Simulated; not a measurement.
# Te3W2S: the cost of one run

Computed with an electronic-structure code (DFT PBE, scalar-relativistic, plane waves, PAW, unless a step's input says otherwise).

1 further run of the same task is left out (set aside as unsound or not needed).

## (1) The structure to begin with

Symmetry: Cmmm, No. 65, orthorhombic system. The conventional cell has a = 6.036 Å, b = 8.034 Å, c = 7.441 Å, α = 90.00°, β = 90.00°, γ = 90.00°. Around Te (site symmetry 2/m) lie 2 W at 2.07 Å. Around Te (site symmetry mmm) lie 4 W at 3.85 Å. W (site symmetry 2mm) has 1 S at 2.01 Å and 1 W at 2.02 Å and 2 Te at 2.07 Å as nearest neighbours. Around S (site symmetry mmm) lie 2 W at 2.01 Å.

Structure file:

```
CELL_PARAMETERS angstrom
3.01798 -4.01704 0.00000
3.01798 4.01704 0.00000
0.00000 0.00000 7.44058
ATOMIC_POSITIONS crystal
Te 0.00000 0.50000 0.00000
Te 0.50000 0.00000 0.00000
Te 0.50000 0.50000 0.50000
W 0.66711 0.66711 0.00000
W 0.33289 0.33289 0.00000
S 0.00000 0.00000 0.00000
```

The cell is invented: random cell by space group and Wyckoff sites (Cmmm, No. 65). Its size is a rough estimate.

## (2) A first look at the guess

The input, input.yaml:

```yaml
crystal:
  lattice:
    - [3.01798433, -4.01703744, 0.0]
    - [3.01798433, 4.01703744, 0.0]
    - [0.0, 0.0, 7.44058221]
  atoms:
    - { symbol: Te, position: [0.0, 0.5, 0.0] }
    - { symbol: Te, position: [0.5, 0.0, 0.0] }
    - { symbol: Te, position: [0.5, 0.5, 0.5] }
    - { symbol: W, position: [0.6671104, 0.6671104, 0.0] }
    - { symbol: W, position: [0.3328896, 0.3328896, 0.0] }
    - { symbol: S, position: [0.0, 0.0, 0.0] }
basis:
  ecutwfc: 420
kpoints:
  mp_grid: { grid: [4, 4, 4] }
hamiltonian:
  xc: pbe
scf:
  occupations: { method: gaussian, width: 0.1 }
  lower_state_search: "off"
output:
  forces: true
  stress: true
  eigenvalues: true
```

The run is started by

```sh
$ dft run input.yaml --threads 1 --pin off --max-ram 2560MiB --backend cpu --events-out ev --progress --plain --runs-dir out
```

What time and memory should one allow on 1 thread of Arm Neoverse V2, shared host?

About 14 s, with a peak of 0.48 GiB.
